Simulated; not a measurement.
# Sr2CoReO6: one candidate structure

Where does Sr2CoReO6 go from the start given, K2NaScF6 type (Fm-3m, No. 225)?

Computed with an electronic-structure code (DFT PBE, scalar-relativistic, plane waves, PAW, unless a step's input says otherwise).

### 1 Starting point

The structure is cubic, space group Fm-3m (No. 225). Conventional cell: a = 7.867 Å, b = 7.867 Å, c = 7.867 Å, α = 90.00°, β = 90.00°, γ = 90.00°. Around Sr (site symmetry -43m) lie 12 O at 2.78 Å. Co (site symmetry m-3m) has 6 O at 2.09 Å in its first shell of neighbours. Around Re (site symmetry m-3m) lie 6 O at 1.84 Å. Around O (site symmetry 4mm) lie 1 Re at 1.84 Å and 1 Co at 2.09 Å.

As a file:

```cif
data_structure
_symmetry_space_group_name_H-M 'P 1'
_symmetry_Int_Tables_number 1
_cell_length_a 5.5630
_cell_length_b 5.5630
_cell_length_c 5.5630
_cell_angle_alpha 60.000
_cell_angle_beta 60.000
_cell_angle_gamma 60.000
_cell_volume 121.73
loop_
_atom_site_label
_atom_site_type_symbol
_atom_site_fract_x
_atom_site_fract_y
_atom_site_fract_z
_atom_site_occupancy
Sr1 Sr 0.25000 0.25000 0.25000 1
Sr2 Sr 0.75000 0.75000 0.75000 1
Co1 Co 0.50000 0.50000 0.50000 1
Re1 Re 0.00000 0.00000 0.00000 1
O1 O 0.76580 0.23420 0.23420 1
O2 O 0.23420 0.76580 0.23420 1
O3 O 0.23420 0.76580 0.76580 1
O4 O 0.76580 0.23420 0.76580 1
O5 O 0.23420 0.23420 0.76580 1
O6 O 0.76580 0.76580 0.23420 1
```

### 2 A first look at the start

input.yaml

```yaml
crystal:
  lattice:
    - [0.0, 3.933622869, 3.933622869]
    - [3.933622869, 0.0, 3.933622869]
    - [3.933622869, 3.933622869, 0.0]
  atoms:
    - { symbol: Sr, position: [0.25, 0.25, 0.25] }
    - { symbol: Sr, position: [0.75, 0.75, 0.75] }
    - { symbol: Co, position: [0.5, 0.5, 0.5], spin: 3.0 }
    - { symbol: Re, position: [0.0, 0.0, 0.0], spin: 1.0 }
    - { symbol: O, position: [0.7658, 0.2342, 0.2342] }
    - { symbol: O, position: [0.2342, 0.7658, 0.2342] }
    - { symbol: O, position: [0.2342, 0.7658, 0.7658] }
    - { symbol: O, position: [0.7658, 0.2342, 0.7658] }
    - { symbol: O, position: [0.2342, 0.2342, 0.7658] }
    - { symbol: O, position: [0.7658, 0.7658, 0.2342] }
basis:
  ecutwfc: 420
kpoints:
  mp_grid: { grid: [4, 4, 4] }
hamiltonian:
  xc: pbe
scf:
  occupations: { method: gaussian, width: 0.1 }
  lower_state_search: "off"
output:
  forces: true
  stress: true
  eigenvalues: true
  populations: true
magnetization:
  spin_polarized: true
```

The run is started by

```
$ dft run input.yaml --threads 1 --pin off --max-ram 2560MiB --backend cpu --events-out ev --progress --plain --runs-dir out
```

Output (excerpt; [...] marks lines left out):

```text
[...]
SCF converged after 22 iterations
Magnetization: 2.0004 μB (45.0002 up, 42.9998 down)
Absolute magnetization: 2.8028 μB (∫|ρ↑−ρ↓|, with the PAW one-centre terms)
Spin contamination: 0.2586 ħ² per cell (⟨S²⟩ above its minimum at these occupations)
[...]
Free energy (F): -26492.536990 eV
[...]
E sigma→0 (E₀):  -26492.533600 eV
Entropy (-TS):   -0.006779 eV (-0.678 meV/atom)
Fermi energy:    13.068332 eV
[...]
--- Forces (eV/Å), atoms counted from 1 ---
  atom   1  Sr     0.00000000     0.00000000     0.00000000
  atom   2  Sr     0.00000000    -0.00000000     0.00000000
  atom   3  Co     0.00000000    -0.00000000    -0.00000000
[...]
  atom   8  O     -0.00000000    -2.48964374     0.00000000
[...]
--- Stress (GPa, compression-positive) ---
       11.965706       0.000000       0.000000
        0.000000      11.965706       0.000000
        0.000000      -0.000000      11.965706
  P = ⅓ Tr σ = 11.9657 GPa (119.657 kbar)
--- Band table (eV; the first three rows and the last of 16) ---
[...]
--- Löwdin populations: 10 sites ---
  site symbol       q [e]    m [muB]
     0     Sr      8.2922    -0.0105
     1     Sr      8.2922    -0.0105
     2     Co     16.0193     2.1689
     3     Re     13.2527    -0.2992
     4      O      6.8946     0.0307
     5      O      6.8946     0.0307
     6      O      6.8946     0.0307
     7      O      6.8946     0.0307
     8      O      6.8946     0.0307
     9      O      6.8946     0.0307
  spilling = 0.008816 (of n_electrons = 88.000000)
```

Run time: 18 s. Hardware: 1 thread of Arm Neoverse V1, shared host; peak memory 0.46 GiB.

Per atom:

| atom | moment in the atom's sphere (μB) | Löwdin electrons |
| --- | --- | --- |
| Sr1 | -0.01 | 8.29 |
| Sr2 | -0.01 | 8.29 |
| Co3 | 2.14 | 16.02 |
| Re4 | -0.16 | 13.25 |
| O5 | 0.03 | 6.89 |
| O6 | 0.03 | 6.89 |
| O7 | 0.03 | 6.89 |
| O8 | 0.03 | 6.89 |
| O9 | 0.03 | 6.89 |
| O10 | 0.03 | 6.89 |

The Löwdin counts miss 0.78 of the 88 electrons, which the atomic orbitals do not span, so they are no charges.

Read-out: pressure 12.0 GPa, largest force 2.49 eV/Å, gap on this mesh none (metal). Stress or forces are large, so a loose relaxation on a coarse mesh comes first.

### 3 A loose first relaxation

input.yaml, as its differences from that of step 2:

```diff
@@ -8,4 +8,4 @@
     - { symbol: Sr, position: [0.75, 0.75, 0.75] }
-    - { symbol: Co, position: [0.5, 0.5, 0.5], spin: 3.0 }
-    - { symbol: Re, position: [0.0, 0.0, 0.0], spin: 1.0 }
+    - { symbol: Co, position: [0.5, 0.5, 0.5], spin: 2.35 }
+    - { symbol: Re, position: [0.0, 0.0, 0.0], spin: -0.17 }
     - { symbol: O, position: [0.7658, 0.2342, 0.2342] }
@@ -32 +32,6 @@
   spin_polarized: true
+relax:
+  adjacent_minimum: "off"
+  f_tol: 0.04
+  max_steps: 70
+  cell: { stress_tol: 0.4 }
```

The run is started by

```
$ dft run input.yaml --threads 1 --pin off --max-ram 2560MiB --backend cpu --events-out ev --progress --plain --runs-dir out
```

Output:

```text
Warning: RAYON_NUM_THREADS=1 ignored (pool sized by the plan → 1); use --threads N
Engine: dft, aarch64-unknown-linux-gnu
Pseudopotentials: kind: paw
Pseudopotential: Sr, paw, valence charge 10, recommended cutoff 420 eV (normal), Sr.paw
Pseudopotential: Co, paw, valence charge 17, recommended cutoff 420 eV (normal), Co.paw
Pseudopotential: Re, paw, valence charge 15, recommended cutoff 420 eV (normal), Re.paw
Pseudopotential: O, paw, valence charge 6, recommended cutoff 420 eV (normal), O.paw
Functional definition: PBE
  parameter kappa = 0.804
  parameter beta = 0.06672455060314922
  exchange = pbe_x(kappa = kappa, mu = beta*pi^2/3)
  correlation = pbe_c(beta = beta)
Crystal: 10 atoms, lattice volume = 121.733 Å³
Basis set: ecut = 420 eV, 2421 PW (Γ), exchange–correlation on 80×80×80 points (8 copies of the dense FFT grid, shifted against one another)
Bands: 56, of which v1, the nominal top of the filled ones, is band 44 counted from 1 (43 counted from 0)
Symmetry: 48 space group operations
Space group: Fm-3m (ITA 225), of the structure as read, at distance tolerance 5.0e-5 Å
Magnetic group: BNS 225.116 (UNI 1618), of the structure as read, at distance tolerance 5.0e-5 Å
k-points: 8 of 64
Non-local potential: Sr, projectors of the file, l = 0: 3, l = 1: 2, l = 2: 2
Non-local potential: Co, projectors of the file, l = 0: 3, l = 1: 2, l = 2: 3, l = 3: 1
Non-local potential: Re, projectors of the file, l = 0: 3, l = 1: 2, l = 2: 2, l = 3: 1
Non-local potential: O, projectors of the file, l = 0: 2, l = 1: 2, l = 2: 1
PAW form: soft (Blöchl's): semilocal exchange-correlation on the pseudo side does not see the compensation charge
PAW one-centre angular grid: Sr, 110 points (default); XC on 64 Gauss nodes
PAW one-centre angular grid: Co, 590 points (default); XC on 64 Gauss nodes
PAW one-centre angular grid: Re, 590 points (default); XC on 64 Gauss nodes
PAW one-centre angular grid: O, 110 points (default); XC on 64 Gauss nodes
Initial density: superposition of atomic densities (chi_scale 0.1, normalization cell, long waves kept (reshape's long-wave potential 0.01 eV rms))
Starting moments: Σ|m| = 2.52 μB on 2 of 10 sites
Initial wavefunctions: pseudopotential atomic-orbital guess
Functional: x = pbe(κ = 0.804, μ = 0.2195149727645171), c = pbe(β = 0.06672455060314922)
SCF iter   1: F=—  HF=-26500.833653 eV  |F-HF|=—  |Δ(HF+E_count)|=         —  Δρ=1.80e-1 (↑6.43e-2 ↓1.80e-1)  dr2=7.50e1  dr2_m=4.23e0  M=1.240 μB ∫|m|=1.256 μB  β_m=0.30  ethr=3.10e-3  ⟨swp⟩=9.4  Hψ=4228  notcnv=0
preconditioner: auto → Kerker (q_TF=auto, 2.585 Å⁻¹)  [metal: Δε(μ)=0.043 eV  Ē_g=13.386 eV  σ=0.100 eV  W_gap=0.23  n_scr=26 (ndim 8)  ℏωp=27.8 eV  f_vac=0.000  D(μ)=3.06/eV (n_scr^D=14)]
spin=Collinear: Kerker preconditioning applied to the charge; magnetization (m = ρ↑ − ρ↓) channel mixes plain (no charge-response kernel on spin).
SCF iter   2: F=—  HF=-26493.543818 eV  |F-HF|=—  |Δ(HF+E_count)|=    7.29e0  Δρ=6.80e-2 (↑3.02e-2 ↓6.80e-2)  dr2=5.58e0  dr2_m=8.42e-1  M=2.062 μB ∫|m|=2.675 μB  β_m=1.00  ethr=3.10e-3  ⟨swp⟩=3.6  Hψ=2078  notcnv=0  defer=68
SCF iter   3: F=—  HF=-26492.742617 eV  |F-HF|=—  |Δ(HF+E_count)|=   8.01e-1  Δρ=2.90e-2 (↑2.09e-2 ↓2.90e-2)  dr2=4.46e0  dr2_m=1.06e-1  M=2.000 μB ∫|m|=2.369 μB  β_m=0.30  ethr=3.10e-3  ⟨swp⟩=2.2  Hψ=1858  notcnv=0  defer=61
SCF iter   4: F=—  HF=-26496.297279 eV  |F-HF|=—  |Δ(HF+E_count)|=    3.55e0  Δρ=1.95e-1 (↑1.28e-1 ↓1.95e-1)  dr2=1.49e2  dr2_m=1.47e0  M=2.417 μB ∫|m|=3.621 μB  β_m=1.00  ethr=3.10e-3  ⟨swp⟩=3.5  Hψ=1825  notcnv=0  defer=84
SCF iter   5: F=—  HF=-26492.017115 eV  |F-HF|=—  |Δ(HF+E_count)|=    4.28e0  Δρ=2.58e-2 (↑2.58e-2 ↓1.57e-2)  dr2=8.20e-1  dr2_m=3.71e-1  M=2.117 μB ∫|m|=3.163 μB  β_m=0.30  ethr=3.10e-3  ⟨swp⟩=3.3  Hψ=1744  notcnv=0  defer=74
SCF iter   6: F=—  HF=-26492.818750 eV  |F-HF|=—  |Δ(HF+E_count)|=   8.02e-1  Δρ=1.19e-1 (↑3.49e-2 ↓1.19e-1)  dr2=3.03e1  dr2_m=2.32e0  M=3.478 μB ∫|m|=4.494 μB  β_m=1.00  ethr=9.32e-4  ⟨swp⟩=2.8  Hψ=1777  notcnv=0  defer=84
SCF iter   7: F=—  HF=-26491.856684 eV  |F-HF|=—  |Δ(HF+E_count)|=   9.62e-1  Δρ=5.90e-2 (↑5.90e-2 ↓2.10e-2)  dr2=8.74e0  dr2_m=5.06e-1  M=2.795 μB ∫|m|=4.028 μB  β_m=0.30  ethr=9.32e-4  ⟨swp⟩=2.9  Hψ=1696  notcnv=0  defer=52
SCF iter   8: F=—  HF=-26491.991320 eV  |F-HF|=—  |Δ(HF+E_count)|=   1.35e-1  Δρ=5.29e-2 (↑4.72e-2 ↓5.29e-2)  dr2=2.49e-2  dr2_m=2.79e0  M=2.023 μB ∫|m|=3.155 μB  β_m=0.30  ethr=9.32e-4  ⟨swp⟩=2.0  Hψ=1359  notcnv=0  defer=52
SCF iter   9: F=—  HF=-26492.263414 eV  |F-HF|=—  |Δ(HF+E_count)|=   2.72e-1  Δρ=5.18e-2 (↑3.41e-2 ↓5.18e-2)  dr2=4.52e-1  dr2_m=2.05e0  M=2.000 μB ∫|m|=2.888 μB  β_m=0.30  ethr=2.83e-5  ⟨swp⟩=2.0  Hψ=1704  notcnv=0  defer=53
SCF iter  10: F=—  HF=-26492.400664 eV  |F-HF|=—  |Δ(HF+E_count)|=   1.37e-1  Δρ=3.36e-2 (↑2.50e-2 ↓3.36e-2)  dr2=1.26e-1  dr2_m=9.57e-1  M=2.001 μB ∫|m|=2.910 μB  β_m=0.30  ethr=2.83e-5  ⟨swp⟩=2.0  Hψ=1595  notcnv=0  defer=53
SCF iter  11: F=—  HF=-26492.478632 eV  |F-HF|=—  |Δ(HF+E_count)|=   7.80e-2  Δρ=3.04e-2 (↑1.65e-2 ↓3.04e-2)  dr2=2.93e-1  dr2_m=6.12e-1  M=2.000 μB ∫|m|=2.803 μB  β_m=0.30  ethr=2.83e-5  ⟨swp⟩=2.0  Hψ=1210  notcnv=0  defer=53
SCF iter  12: F=—  HF=-26492.511124 eV  |F-HF|=—  |Δ(HF+E_count)|=   3.25e-2  Δρ=1.49e-2 (↑1.49e-2 ↓3.33e-3)  dr2=2.69e-1  dr2_m=7.06e-2  M=2.011 μB ∫|m|=3.114 μB  β_m=0.30  ethr=2.83e-5  ⟨swp⟩=2.0  Hψ=1588  notcnv=0  defer=53
Mixer restart at iter 12: flushing history
spin-set hold released at iteration 12 (site moments contracting): the magnetisation degrees of freedom join the quasi-Newton model from the next iteration; the mixer history was flushed
SCF iter  13: F=—  HF=-26492.542607 eV  |F-HF|=—  |Δ(HF+E_count)|=   3.15e-2  Δρ=2.65e-2 (↑6.40e-3 ↓2.65e-2)  dr2=4.87e-1  dr2_m=2.98e-1  M=2.000 μB ∫|m|=2.723 μB  β_m=0.15  ethr=2.83e-5  ⟨swp⟩=2.0  Hψ=1804  notcnv=0  defer=54  recentre
SCF iter  14: F=—  HF=-26492.516481 eV  |F-HF|=—  |Δ(HF+E_count)|=   2.61e-2  Δρ=1.18e-2 (↑1.18e-2 ↓4.49e-3)  dr2=7.37e-2  dr2_m=7.17e-2  M=2.003 μB ∫|m|=3.010 μB  β_m=0.05  ethr=2.83e-5  ⟨swp⟩=2.0  Hψ=1594  notcnv=0  defer=54
SCF iter  15: F=—  HF=-26492.520988 eV  |F-HF|=—  |Δ(HF+E_count)|=   4.51e-3  Δρ=9.11e-3 (↑9.11e-3 ↓7.40e-3)  dr2=3.51e-3  dr2_m=7.60e-2  M=2.001 μB ∫|m|=2.924 μB  β_m=0.19  ethr=2.83e-5  ⟨swp⟩=1.0  Hψ=1023  notcnv=0  defer=55
SCF iter  16: F=—  HF=-26492.535864 eV  |F-HF|=—  |Δ(HF+E_count)|=   1.49e-2  Δρ=2.78e-3 (↑2.78e-3 ↓1.00e-3)  dr2=6.09e-3  dr2_m=3.67e-3  M=2.001 μB ∫|m|=2.857 μB  β_m=0.38  ethr=3.99e-6  ⟨swp⟩=2.0  Hψ=1535  notcnv=0  defer=55
SCF iter  17: F=—  HF=-26492.536974 eV  |F-HF|=—  |Δ(HF+E_count)|=   1.11e-3  Δρ=1.47e-3 (↑4.09e-4 ↓1.47e-3)  dr2=3.61e-3  dr2_m=4.63e-4  M=2.000 μB ∫|m|=2.822 μB  β_m=0.69  ethr=3.99e-6  ⟨swp⟩=2.0  Hψ=1213  notcnv=0  defer=55
SCF iter  18: F=—  HF=-26492.536933 eV  |F-HF|=—  |Δ(HF+E_count)|=   4.12e-5  Δρ=8.92e-4 (↑1.22e-4 ↓8.92e-4)  dr2=1.45e-3  dr2_m=1.83e-4  M=2.000 μB ∫|m|=2.792 μB  β_m=0.78  ethr=3.99e-6  ⟨swp⟩=1.4  Hψ=859  notcnv=0  defer=55
SCF iter  19: F=—  HF=-26492.536894 eV  |F-HF|=—  |Δ(HF+E_count)|=   3.89e-5  Δρ=5.11e-4 (↑4.93e-5 ↓5.11e-4)  dr2=4.35e-4  dr2_m=6.29e-5  M=2.000 μB ∫|m|=2.795 μB  β_m=0.44  ethr=1.65e-6  ⟨swp⟩=1.0  Hψ=828  notcnv=0  defer=55
SCF iter  20: F=—  HF=-26492.536876 eV  |F-HF|=—  |Δ(HF+E_count)|=   1.86e-5  Δρ=1.21e-4 (↑1.93e-5 ↓1.21e-4)  dr2=2.99e-5  dr2_m=3.23e-6  M=2.000 μB ∫|m|=2.797 μB  β_m=0.51  ethr=4.95e-7  ⟨swp⟩=1.0  Hψ=828  notcnv=0  defer=55
SCF iter  21: F=—  HF=-26492.536990 eV  |F-HF|=—  |Δ(HF+E_count)|=   1.14e-4  Δρ=2.35e-5 (↑6.61e-6 ↓2.35e-5)  dr2=8.22e-7  dr2_m=1.81e-7  M=2.000 μB ∫|m|=2.798 μB  β_m=0.74  ethr=3.40e-8  ⟨swp⟩=1.7  Hψ=878  notcnv=0  defer=56
SCF iter  22: F=—  HF=-26492.536990 eV  |F-HF|=—  |Δ(HF+E_count)|=   7.65e-8  Δρ=8.28e-6 (↑8.28e-6 ↓7.02e-6)  dr2=3.44e-7  dr2_m=1.06e-8  M=2.000 μB ∫|m|=2.798 μB  β_m=0.75  ethr=9.34e-10  ⟨swp⟩=2.1  Hψ=1165  notcnv=0  defer=56
SCF iter  23: F=-26492.536990 eV  HF=-26492.536990 eV  |F-HF|=6.29e-8  |Δ(HF+E_count)|=   4.99e-9  Δρ=3.69e-6 (↑3.50e-6 ↓3.69e-6)  dr2=7.86e-8  dr2_m=1.28e-9  M=2.000 μB ∫|m|=2.798 μB  ethr=1.14e-10  ⟨swp⟩=11.0  Hψ=3828  notcnv=0
SCF 1 converged in 23 iterations: F = -26492.536990 eV  dr2 = 7.86e-8
relax step   1: F+E_penalty+E_count = -26492.53698954 eV  Δ(F+E_penalty+E_count) = +0.000e0 eV  max|allowed force component| = 2.490e0 eV/Å  Δτ_max = 0.0000 Å  P = +11.965 GPa  Ω = 121.733 Å³  (23 SCF iters, dr2 threshold 1.00e-7 eV, accepted)
[... 23 lines left out ...]
relax step   2: F+E_penalty+E_count = -26492.98986954 eV  Δ(F+E_penalty+E_count) = -4.529e-1 eV  max|allowed force component| = 4.472e-1 eV/Å  Δτ_max = 0.0355 Å  P = -0.532 GPa  Ω = 126.794 Å³  energy of the carried Pulay correction = -1.911e-2 eV  (12 SCF iters, dr2 threshold 1.00e-6 eV, accepted)
[... 21 lines left out ...]
relax step   3: F+E_penalty+E_count = -26493.02320759 eV  Δ(F+E_penalty+E_count) = -3.334e-2 eV  max|allowed force component| = 8.962e-2 eV/Å  Δτ_max = 0.0155 Å  P = -0.035 GPa  Ω = 125.353 Å³  energy of the carried Pulay correction = -1.375e-2 eV  (12 SCF iters, dr2 threshold 1.00e-6 eV, accepted)
[... 14 lines left out ...]
relax step   4: F+E_penalty+E_count = -26493.02525654 eV  Δ(F+E_penalty+E_count) = -2.049e-3 eV  max|allowed force component| = 9.491e-4 eV/Å  Δτ_max = 0.0036 Å  P = +0.031 GPa  Ω = 125.072 Å³  energy of the carried Pulay correction = -1.269e-2 eV  (9 SCF iters, dr2 threshold 5.02e-7 eV, accepted)
[... 15 lines left out ...]
relax step   5: F+E_penalty+E_count = -26493.03924856 eV  Δ(F+E_penalty+E_count) = -1.399e-2 eV  max|allowed force component| = 4.143e-4 eV/Å  Δτ_max = 0.0000 Å  P = +0.223 GPa  Ω = 125.072 Å³  stress off target by 2.23e-1 GPa  SCF on the basis re-selected at this cell (its energy is not comparable with the rows above)  (9 SCF iters)
basis re-selected at this cell: Δ(F+E_penalty+E_count) = -1.399e-2 eV, ΔP = +0.192 GPa vs the last step (what re-selecting the basis moved, of the pressure what is left beyond the Pulay correction that the steps carried, after the strain that the cell walked since its last selection, with what the two solves' SCF thresholds leave and, on support functions, any second-order correction that the steps lacked; it is no measure of the basis error at this ecutwfc). This SCF's stress stands 2.23e-1 GPa from its target on what of the cell is left free (relax.cell.stress_tol is 4.00e-1 GPa) and its largest allowed force component is 4.14e-4 eV/Å (relax.f_tol is 4.00e-2 eV/Å): within both
SCF converged after 9 iterations
Magnetization: 2.0004 μB (45.0002 up, 42.9998 down)
Absolute magnetization: 3.1606 μB (∫|ρ↑−ρ↓|, with the PAW one-centre terms)
Spin contamination: 0.4847 ħ² per cell (⟨S²⟩ above its minimum at these occupations)
Per-site moments (μB) at R_I (Å): [(-0.006005814331022421, 1.1581244422052048), (-0.006005814331022316, 1.1581244422052044), (2.283185418147454, 0.8476776940630065), (-0.2697523588719498, 0.7896434287753004), (0.027685201423637017, 0.7896434287753004), (0.027685201423637073, 0.7896434287753004), (0.027685201423637028, 0.7896434287753004), (0.02768520142363708, 0.7896434287753004), (0.027685201423636854, 0.7896434287753004), (0.027685201423636903, 0.7896434287753004)]
Free energy (F): -26493.039249 eV
Harris-Foulkes:  -26493.039249 eV  (|F-HF|=1.62e-9)
Internal energy: -26493.019495 eV  (E = F + TS)
E sigma→0 (E₀):  -26493.029372 eV
Entropy (-TS):   -0.019753 eV (-1.975 meV/atom)
Fermi energy:    12.328191 eV
--- Per-component energies (eV) ---
  E_band       = -665.229808
  E_kinetic    = 2525.164138
  E_local      = -8387.858603  (includes V_loc(G=0)·N_el)
  E_nonlocal   = 1202.294491
  E_hartree    = 3159.707760
  E_xc         = -1350.421054
  E_vxc        = -1395.504175  (∫ρ·V_xc dr)
  E_paw        = -16513.064527  (= ΣΔE_a)
  E_vpaw       = -928.754056  (= ΣTr[D̂ρ^β])
  E_aug_tail   = 0.014743  (compensation charges beyond the density's cutoff)
  E_ewald      = -7128.856444
  E_smearing   = -0.019753  (= −TS)
  E_closure    = 0.000000  (closes the sum)
  Σ components = -26493.039249   (vs F -26493.039249, Δ=0.00e0)
--- Forces (eV/Å), atoms counted from 1 ---
  atom   1  Sr     0.00000000     0.00000000     0.00000000
  atom   2  Sr    -0.00000000    -0.00000000    -0.00000000
  atom   3  Co     0.00000000    -0.00000000     0.00000000
  atom   4  Re    -0.00000000     0.00000000     0.00000000
  atom   5  O      0.00041430     0.00000000     0.00000000
  atom   6  O      0.00000000     0.00041430     0.00000000
  atom   7  O     -0.00041430    -0.00000000    -0.00000000
  atom   8  O     -0.00000000    -0.00041430     0.00000000
  atom   9  O      0.00000000     0.00000000     0.00041430
  atom  10  O     -0.00000000    -0.00000000    -0.00041430
  max |Σ_I F_I| component: 3.47e-18 eV/Å
--- Stress (GPa, compression-positive) ---
        0.223137      -0.000000      -0.000000
       -0.000000       0.223137      -0.000000
       -0.000000      -0.000000       0.223137
  P = ⅓ Tr σ = 0.2231 GPa (2.231 kbar)
--- Band table (eV; the first three rows and the last of 16) ---
  k-point 0 ↑: bands = ["-84.2924", "-70.5403", "-47.5795", "-47.5795", "-47.5795", "-32.3783", "-32.3783", "-32.3783", "-22.9157", "-22.8677", "-7.8737", "-6.8776", "-6.8776", "-6.3669", "-6.3669", "-6.3669", "-5.1071", "-5.1071", "-5.1071", "-4.8862", "-4.8862", "-4.8862", "4.0861", "4.7750", "4.7750", "5.4789", "5.4789", "5.4789", "6.7819", "6.7819", "6.7819", "8.7356", "8.7356", "8.7356", "9.2771", "9.2771", "9.2771", "9.7252", "9.7252", "9.7252", "9.8679", "9.8679", "9.8679", "10.4187", "10.4187", "12.8068", "12.8068", "12.8068", "15.4069", "15.4069", "15.5781", "16.7381", "16.7381", "16.7381", "18.2045", "18.2045"]
[... 3 lines left out ...]
--- Relaxed structure (4 steps of the walk, 4 accepted, 1 SCFs on fresh bases) ---
  F+E_penalty+E_count = -26493.03924856 eV   max|allowed force component| = 4.143e-4 eV/Å   (the final SCF, on the basis selected at the relaxed cell)
  cell:  # Å, volume = 125.0719 Å³
    - [2.1400562538161472e-33, 3.969263328092865, 3.969263328092865]
    - [3.969263328092865, -1.2993198683883751e-33, 3.969263328092865]
    - [3.969263328092865, 3.969263328092865, 1.2993198683883754e-33]
  atoms:
    - { symbol: Sr, position: [0.25, 0.25, 0.25] }
    - { symbol: Sr, position: [0.7499999999999999, 0.7499999999999999, 0.7499999999999999] }
    - { symbol: Co, position: [0.5, 0.5, 0.5] }
    - { symbol: Re, position: [1.2017220840589927e-18, -1.3229967897897008e-19, -4.740738496746491e-19] }
    - { symbol: O, position: [0.7588611611488748, 0.24113883885112541, 0.24113883885112541] }
    - { symbol: O, position: [0.24113883885112541, 0.7588611611488748, 0.24113883885112541] }
    - { symbol: O, position: [0.24113883885112564, 0.7588611611488746, 0.7588611611488746] }
    - { symbol: O, position: [0.7588611611488746, 0.24113883885112564, 0.7588611611488746] }
    - { symbol: O, position: [0.24113883885112541, 0.24113883885112541, 0.7588611611488748] }
    - { symbol: O, position: [0.7588611611488746, 0.7588611611488746, 0.24113883885112564] }
--- Löwdin populations: 10 sites ---
  site symbol       q [e]    m [muB]
     0     Sr      8.2936    -0.0097
     1     Sr      8.2936    -0.0097
     2     Co     15.9155     2.3123
     3     Re     13.3234    -0.4742
     4      O      6.9030     0.0352
     5      O      6.9030     0.0352
     6      O      6.9030     0.0352
     7      O      6.9030     0.0352
     8      O      6.9030     0.0352
     9      O      6.9030     0.0352
  spilling = 0.008589 (of n_electrons = 88.000000)
```

Run time: 60 s. Hardware: 1 thread of Arm Neoverse V1, shared host; peak memory 0.48 GiB.

The steps of the relaxation:

| step | E - E(step 1) (eV/cell) | largest force component (eV/Å) | pressure (GPa) | volume (Å³) |
| --- | --- | --- | --- | --- |
| 1 | 0.0000 | 2.4896 | 11.97 | 121.73 |
| 2 | -0.4529 | 0.4472 | -0.53 | 126.79 |
| 3 | -0.4862 | 0.0896 | -0.04 | 125.35 |
| 4 | -0.4883 | 0.0009 | 0.03 | 125.07 |
| 5 | -0.5023 | 0.0004 | 0.22 | 125.07 |

Step 1 is the start. Step 5 repeats the geometry before it on a plane-wave basis chosen anew for that cell, so its energy need not be comparable with the rows above.

Lengths and angles in the start's conventional setting:

|  | before | after | change |
| --- | --- | --- | --- |
| a (Å) | 7.867 | 7.939 | +0.9 % |
| b (Å) | 7.867 | 7.939 | +0.9 % |
| c (Å) | 7.867 | 7.939 | +0.9 % |
| volume (Å³/atom) | 12.17 | 12.51 | +2.7 % |
| shortest distance (Å) | 1.843 | 1.914 | +3.9 % |
| space group (0.01 Å) | Fm-3m | Fm-3m | same |

Forces and stress were held to the start's 48 operations: a distortion of lower symmetry was not tested.

By site:

| atom | moment in the atom's sphere (μB) | Löwdin electrons |
| --- | --- | --- |
| Sr1 | -0.01 | 8.29 |
| Sr2 | -0.01 | 8.29 |
| Co3 | 2.28 | 15.92 |
| Re4 | -0.27 | 13.32 |
| O5 | 0.03 | 6.90 |
| O6 | 0.03 | 6.90 |
| O7 | 0.03 | 6.90 |
| O8 | 0.03 | 6.90 |
| O9 | 0.03 | 6.90 |
| O10 | 0.03 | 6.90 |

The Löwdin counts miss 0.76 of the 88 electrons, which the atomic orbitals do not span, so they are no charges.

(Continued in part 2 of 2.)
